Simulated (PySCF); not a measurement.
# SnF2 (SMILES [F][Sn][F]): CCSDT(Q)/STO-3G

What is the energy change on altering one bond length of SnF2 at CCSDT(Q)/STO-3G? Input form: a Python script.

The results are computed with PySCF 2.14.0.

7 further runs of the same task are left out: 7 set aside as unsound or not needed.

## 1. Starting point

SnF2 has 3 atoms, charge 0, and is taken as a singlet. SMILES: `[F][Sn][F]`. Geometry: a GFN2-xTB relaxation, a rough one for these elements and not checked as a minimum.

Bond lengths: Sn1–F2 2.077 Å, Sn1–F3 2.076 Å. Angles: F2–Sn1–F3 102.6°.

## 2. A single-point energy at CCSDT(Q)/STO-3G

Input file start.xyz:

```xyz
3
F2Sn
Sn     0.005290    -0.007560    -0.865150
F      1.618310    -0.021230     0.443060
F     -1.623610     0.028790     0.422090
```

Input file job.py:

```python
from pyscf import gto, cc

system = gto.M(
    atom='start.xyz',
    max_memory=1860,
    verbose=4,
    basis='sto-3g',
)

myscf = system.RHF()
myscf.conv_tol = 1e-10
myscf.kernel()
if not myscf.converged:
    myscf = myscf.newton().run(myscf.mo_coeff, myscf.mo_occ)

mycc = cc.CCSDT(myscf, frozen=20)
mycc.kernel()
e_bracket, e_q = mycc.ccsdt_q()
energy = mycc.e_tot + e_q
print('E = %.10f Eh' % energy)
```

Run with:

```bash
$ OMP_NUM_THREADS=1 python job.py
```

The program printed:

```text
PySCF version 2.14.0

[INPUT] num. atoms = 3
[INPUT] num. electrons = 68
[INPUT] charge = 0
[INPUT] spin (= nelec alpha-beta = 2S) = 0
[INPUT] symmetry False subgroup None
[INPUT] Mole.unit = angstrom
[INPUT] Symbol           X                Y                Z      unit          X                Y                Z       unit  Magmom
[INPUT]  1 Sn     0.005290000000  -0.007560000000  -0.865150000000 AA    0.009996651199  -0.014286329502  -1.634896556667 Bohr   0.0
[INPUT]  2 F      1.618310000000  -0.021230000000   0.443060000000 AA    3.058162684645  -0.040118885625   0.837262056750 Bohr   0.0
[INPUT]  3 F     -1.623610000000   0.028790000000   0.422090000000 AA   -3.068178233105   0.054405215126   0.797634499918 Bohr   0.0

nuclear repulsion = 242.558609252365
number of shells = 17
number of NR pGTOs = 111
number of NR cGTOs = 37
basis = sto-3g
ecp = {}

[... 39 lines left out ...]
converged SCF energy = -6159.31021389925
[... 16 lines left out ...]
WARN: A large `blksize` is being used, which may cause large memory consumption
[... 12 lines left out ...]
Init t2, MP2 energy = -6159.385786378641  E_corr(MP2) -0.075572479393
[... 22 lines left out ...]
RCCSDT converged
[... 5 lines left out ...]
E = -6159.4238690502 Eh
```

It took 11 s on 1 thread of Arm Neoverse V1, shared host; peak memory 0.12 GiB.

## 3. The distorted shape, same level

Input file input.xyz:

```xyz
3
F2Sn
Sn    -0.317347    -0.004826    -1.126819
F      1.618310    -0.021230     0.443060
F     -1.946247     0.031524     0.160421
```

Input file calc.py:

```python
from pyscf import gto, scf, cc

molecule = gto.M(
    atom='input.xyz',
    max_memory=1860,
    basis='sto-3g',
    verbose=3,
)

mf = scf.RHF(molecule)
mf.conv_tol = 1e-10
mf.kernel()
if not mf.converged:
    mf = mf.newton().run(mf.mo_coeff, mf.mo_occ)

mycc = cc.CCSDT(mf, frozen=20)
mycc.kernel()
e_bracket, e_q = mycc.ccsdt_q()
e_final = mycc.e_tot + e_q
print(f'total energy: {e_final:.8f} hartree')
```

Run with:

```bash
$ OMP_NUM_THREADS=1 python calc.py
```

The program printed:

```text
converged SCF energy = -6159.22291856746
_make_eris_incore_RCCSDT

WARN: A large `blksize` is being used, which may cause large memory consumption
      for storing contraction intermediates. If memory is sufficient, consider using
      `pyscf.cc.rccsdt_highm.RCCSDT` instead.

RCCSDT converged
E(RCCSDT) = -6159.364780471088   E_corr = -0.1418619036257268
E_corr(same-spin) = -0.0156633296398389
E_corr(oppo-spin) = -0.126198573985888
_make_eris_incore_RCCSDT
total energy: -6159.36826525 hartree
```

Run time: 12 s. Hardware: 1 thread of Arm Neoverse V1, shared host; peak memory 0.11 GiB.

## 4. Summary of results

At CCSDT(Q)/STO-3G, 20 core orbitals frozen:

| quantity | value |
| --- | --- |
| first shape: total energy | -6159.42387 Eh |
| first shape: dipole moment (Hartree–Fock density) | 1.12 D |
| first shape: HOMO energy (Hartree–Fock orbitals) | -5.53 eV |
| first shape: LUMO energy (Hartree–Fock orbitals) | 4.24 eV |
| first shape: HOMO–LUMO gap (Hartree–Fock orbitals) | 9.77 eV |
| first shape: correlation energy (20 core orbitals frozen) | -113.7 mEh |
| first shape: T1 diagnostic | 0.030 |
| distorted shape: total energy | -6159.36827 Eh |
| distorted shape: dipole moment (Hartree–Fock density) | 1.90 D |
| distorted shape: HOMO energy (Hartree–Fock orbitals) | -5.20 eV |
| distorted shape: LUMO energy (Hartree–Fock orbitals) | 3.83 eV |
| distorted shape: HOMO–LUMO gap (Hartree–Fock orbitals) | 9.03 eV |
| distorted shape: correlation energy (20 core orbitals frozen) | -145.3 mEh |
| distorted shape: T1 diagnostic | 0.036 |
| energy change with the Sn1–F2 bond stretched from 2.077 to 2.492 Å | 1.513 eV |

In words: With the Sn1–F2 bond stretched from 2.077 to 2.492 Å the energy rises by 1.51 eV (146 kJ/mol). The first shape isn't relaxed at this level, so the change isn't measured from a minimum. The minimal basis adds a large error of its own. The T1 diagnostic (first shape) of 0.030 is above the customary mark for such species, so a single reference may not serve. Relativity is left out (first shape) although the molecule holds a heavy atom. The T1 diagnostic (distorted shape) of 0.036 is above the customary mark for such species, so a single reference may not serve. Relativity is left out (distorted shape) although the molecule holds a heavy atom.
